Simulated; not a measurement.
What does this script print? It uses the DFT code, driven from Python.

Contents of `ch7bosi.xyz`:
```text
11

C    -1.09590    1.10850   -0.17520
B    -0.39310    0.19340    0.82930
Si    1.11060   -0.85040    0.24450
O     0.74940   -1.90350   -1.00960
H    -0.66420    1.10270   -1.20520
H    -1.10500    2.21130    0.19000
H    -2.17640    0.83650   -0.27010
H    -0.72330    0.13600    1.94170
H     1.65070   -1.62000    1.43720
H     2.20340    0.05170   -0.19750
H     0.50920   -1.32320   -1.76440
```

`ch7bosi_bde.py`
```python
import dft as az


def total_energy(molecule, charge=0, unpaired=0):
    calc = molecule.calculation().basis(gaussian="def2-TZVPP").functional("r2scan0")
    if charge:
        calc = calc.charge(charge)
    if unpaired:
        calc = calc.spin("collinear", total=unpaired)
    return calc.run(threads=1, backend="cpu").report["free_energy_ev"]

def without(molecule, index):
    rest = az.Crystal.molecule()
    for i, site in enumerate(molecule.cartesian_sites):
        if i != index:
            rest = rest.atom(site.symbol, site.position_ang)
    return rest


def main() -> None:
    molecule = az.Crystal.molecule_from_extxyz("ch7bosi.xyz")

    whole = total_energy(molecule, 0)
    hydrogen = total_energy(az.Crystal.molecule().atom("H", (0, 0, 0)), 0, 1)
    print(f"E(molecule) = {whole:.5f} eV, E(H) = {hydrogen:.5f} eV")
    for index in [6, 7, 9]:
        radical = total_energy(without(molecule, index), 0, 1)
        print(f"H{index}: homolysis {23.060548 * (radical + hydrogen - whole):.1f} kcal/mol")


if __name__ == "__main__":
    main()
```

```console
$ python ch7bosi_bde.py
E(molecule) = -11750.53850 eV, E(H) = -13.60215 eV
H6: homolysis 103.7 kcal/mol
H7: homolysis 101.7 kcal/mol
H9: homolysis 85.9 kcal/mol
```

Total energies depend on the basis set; only differences at equal settings carry meaning. The geometry is a force-field or estimated start, not a minimum of this method, and the basis set is short of its limit. All parts are taken at fixed geometry, without zero-point energy. Run time: 92 s on 1 thread of Arm Neoverse V1, on a shared host, peak memory 0.66 GiB.
